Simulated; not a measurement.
# SiCl2 on Si(100)-2x1, underside capped with H: molecular dynamics, part 3 of 3

Aim: see how the atoms of the slab or sheet move when hot. The start is relaxed first. Runs: 300 steps of 0.75 fs under a Langevin thermostat at 500 K; 300 steps of 0.5 fs under a Langevin thermostat at 750 K. The slab cell is 2×2, and the adsorbate is set down on it by hand.

DFT PBE, plane waves, PAW, scalar-relativistic, no spin polarisation.

**11. Frames from the trajectory**

Positions (Å) and forces (eV/Å):

```xyz
31
Lattice="7.679 0.000 0.000 0.000 7.679 0.000 0.000 0.000 19.256" Properties=species:S:1:pos:R:3:forces:R:3 pbc="T T T" time_fs=50.0 T=551 dE=0.5359
H     3.144    0.000    1.000   -0.607   -0.070   -0.034
H     0.696    0.000    1.000    0.552   -0.058    0.083
H     6.983    0.000    1.000   -0.573   -0.045   -0.019
H     4.535    0.000    1.000    0.604   -0.347   -0.139
H     3.144    3.840    1.000   -0.613   -0.039   -0.005
H     0.696    3.840    1.000    0.575    0.040    0.070
H     6.983    3.840    1.000   -0.630    0.036   -0.067
H     4.535    3.840    1.000    0.604    0.174   -0.048
Si    1.920    0.000    1.865    0.404   -0.371    0.962
Si    5.759    0.000    1.865   -0.248   -1.135   -1.270
Si    1.920    3.840    1.865    0.113   -1.682    0.158
Si    5.759    3.840    1.865    0.179    1.519   -0.062
Si    1.929    1.852    3.387   -0.414    0.337   -1.570
Si    5.639    1.880    2.958    0.326    0.802    2.206
Si    2.009    5.603    3.244    0.796    1.529    0.223
Si    5.855    5.886    3.328    0.450   -1.497    0.593
Si   -0.161    1.659    4.438    0.093    0.823   -0.865
Si    3.921    1.915    4.609    0.115   -0.359    0.035
Si    0.288    5.632    4.749   -1.756    1.136   -0.745
Si    3.925    5.651    4.770    0.072    0.846   -0.762
Si    0.252    0.001    5.974    0.062   -0.253    0.951
Si    3.827    0.002    6.043   -0.818    0.437    0.355
Si   -0.104    3.620    5.722    0.267   -0.785    0.724
Si    4.018    3.798    6.168   -0.690   -0.727   -0.258
Si    1.929    0.784    7.595    0.466   -0.935   -1.095
Si    5.871    0.343    7.107    0.268    0.272   -0.429
Si    1.935    2.761    6.426    0.378    0.059    0.339
Si    5.878    2.857    7.173    0.340    0.025    0.002
Si    6.029    1.556    9.073    1.483    0.616    0.157
Cl    4.471    1.735   10.303   -1.131   -0.070    0.894
Cl    7.787    1.835   10.270   -0.667   -0.278   -0.385
31
Lattice="7.679 0.000 0.000 0.000 7.679 0.000 0.000 0.000 19.256" Properties=species:S:1:pos:R:3:forces:R:3 pbc="T T T" time_fs=100.0 T=658 dE=0.4701
H     3.144    0.000    1.000   -0.577   -0.062   -0.098
H     0.696    0.000    1.000    0.555   -0.254   -0.017
H     6.983    0.000    1.000   -0.597   -0.012   -0.005
H     4.535    0.000    1.000    0.616   -0.169   -0.073
H     3.144    3.840    1.000   -0.634   -0.120   -0.105
H     0.696    3.840    1.000    0.596    0.154    0.040
H     6.983    3.840    1.000   -0.616    0.014    0.083
H     4.535    3.840    1.000    0.619    0.054    0.008
Si    1.920    0.000    1.865    0.174   -0.408   -1.208
Si    5.759    0.000    1.865   -0.175    0.062    0.849
Si    1.920    3.840    1.865    0.425    1.219   -0.688
Si    5.759    3.840    1.865   -0.225   -0.463    0.531
Si    1.864    1.920    3.008    0.262   -0.436    1.207
Si    5.658    1.943    3.349    1.305   -0.410   -2.618
Si    2.095    5.805    3.195   -0.928   -0.834    1.027
Si    5.766    5.683    3.318    0.495    0.960   -1.103
Si    0.019    1.649    4.361   -0.457    0.459    0.673
Si    3.751    1.702    4.406   -0.669    0.999    1.022
Si    0.038    5.622    4.592    0.805    0.032   -0.219
Si    3.956    5.871    4.708   -0.569   -1.051    0.633
Si    0.218   -0.127    5.906   -1.093    0.051   -0.477
Si    3.858    0.121    6.086    0.679   -0.972   -0.799
Si   -0.049    3.579    5.771    0.064   -0.170    0.160
Si    3.987    3.679    5.945   -0.480    0.220   -0.449
Si    1.963    0.483    7.174   -0.348    0.790    1.467
Si    5.916    0.375    7.164    0.578    0.314   -0.655
Si    1.955    2.681    6.386    0.366   -0.087    0.789
Si    5.839    2.989    7.188    0.216   -0.152   -0.500
Si    6.086    1.657    9.051    0.732    1.026    1.127
Cl    4.457    1.604   10.281   -0.366   -0.108    0.210
Cl    7.731    2.285   10.326   -0.751   -0.646   -0.814
31
Lattice="7.679 0.000 0.000 0.000 7.679 0.000 0.000 0.000 19.256" Properties=species:S:1:pos:R:3:forces:R:3 pbc="T T T" time_fs=150.0 T=670 dE=0.5532
H     3.144    0.000    1.000   -0.609   -0.062    0.038
H     0.696    0.000    1.000    0.596   -0.161   -0.047
H     6.983    0.000    1.000   -0.591   -0.180   -0.137
H     4.535    0.000    1.000    0.552   -0.161    0.065
H     3.144    3.840    1.000   -0.626    0.046   -0.014
H     0.696    3.840    1.000    0.587    0.168    0.004
H     6.983    3.840    1.000   -0.638    0.160   -0.162
H     4.535    3.840    1.000    0.613    0.101   -0.028
Si    1.920    0.000    1.865   -0.217   -0.907    0.440
Si    5.759    0.000    1.865    0.354   -0.356   -1.560
Si    1.920    3.840    1.865    0.147    0.168    0.303
Si    5.759    3.840    1.865    0.161    0.688   -0.825
Si    1.832    1.890    3.166    1.143    0.505   -0.062
Si    5.854    1.883    2.992   -0.439    1.203    1.744
Si    1.928    5.700    3.405    0.169    0.367   -1.746
Si    5.851    5.833    3.172   -1.192   -1.575    0.087
Si   -0.026    1.981    4.496   -0.163   -1.106   -0.091
Si    3.930    1.946    4.374   -0.033   -2.215   -1.388
Si   -0.076    5.519    4.558    1.257    0.680    1.437
Si    3.946    5.737    4.598   -0.080    0.414   -0.130
Si    0.131   -0.086    5.735    0.495    0.563    0.027
Si    4.001    0.024    5.862   -0.174    0.945    0.610
Si    0.130    3.689    6.100    0.328    0.446   -0.648
Si    3.876    3.705    5.675    1.071    0.709    2.122
Si    1.998    0.267    7.221    0.403    0.248   -0.212
Si    6.077    0.773    6.973   -0.944   -0.940    0.576
Si    2.108    2.504    6.562   -0.550    0.095    0.133
Si    5.862    3.067    7.048   -1.468    0.501    0.137
Si    6.027    1.957    9.129   -0.207   -0.477   -0.598
Cl    4.408    1.444   10.335    0.142    0.259   -0.045
Cl    7.649    2.493   10.308   -0.086   -0.125   -0.030
```

Reading of run 2. Against a set 750 K the second half averages 718 K with a spread of 47 K (in equilibrium 19 atoms would scatter by about 140 K, over a far longer run). The farthest move is 1.02 Å against a mean nearest distance of 2.3 Å: a large displacement, and the run is too short to tell whether atoms leave their places.

**12. What came out**

The summary covers parts 1 to 3.

| quantity | value |
| --- | --- |
| relaxation of the start | 5 moves, 1.316 eV lower |
| run 1: length | 300 steps of 0.75 fs |
| run 1: temperature, first and last step | 500 and 260 K |
| run 1: temperature, second half | mean 363 K, from 260 to 494 K |
| run 1: potential energy, second half | +28 meV/atom from this run's first step |
| run 1: mean square displacement, second half | Cl 0.118, Si 0.033 Å² |
| run 2: length | 300 steps of 0.5 fs |
| run 2: temperature, first and last step | 750 and 670 K |
| run 2: temperature, second half | mean 718 K, from 620 to 804 K |
| run 2: potential energy, second half | +13 meV/atom from this run's first step |
| run 2: mean square displacement, second half | Cl 0.419, Si 0.085 Å² |

What this shows: Mean temperatures of the second halves: 363 K, 718 K. In the last run: the farthest move is 1.02 Å against a mean nearest distance of 2.3 Å: a large displacement, and the run is too short to tell whether atoms leave their places. 150 fs on 31 atoms is far too short and small for converged averages. Accuracy level and mesh were kept low to afford the steps.

Wall times with 31 atoms in the input: PBE relaxation, 32 s; PBE dynamics run (2 runs), 12 to 13 min each. They ran on 2 threads of AMD EPYC 9R45 (Zen 5). Launch command: `dft run input.yaml --threads 2 --pin off --max-ram 5120MiB --backend cpu --events-out ev --progress --plain --runs-dir out`. This isn't a like-for-like benchmark. The hosts were shared, and the program was a development build.
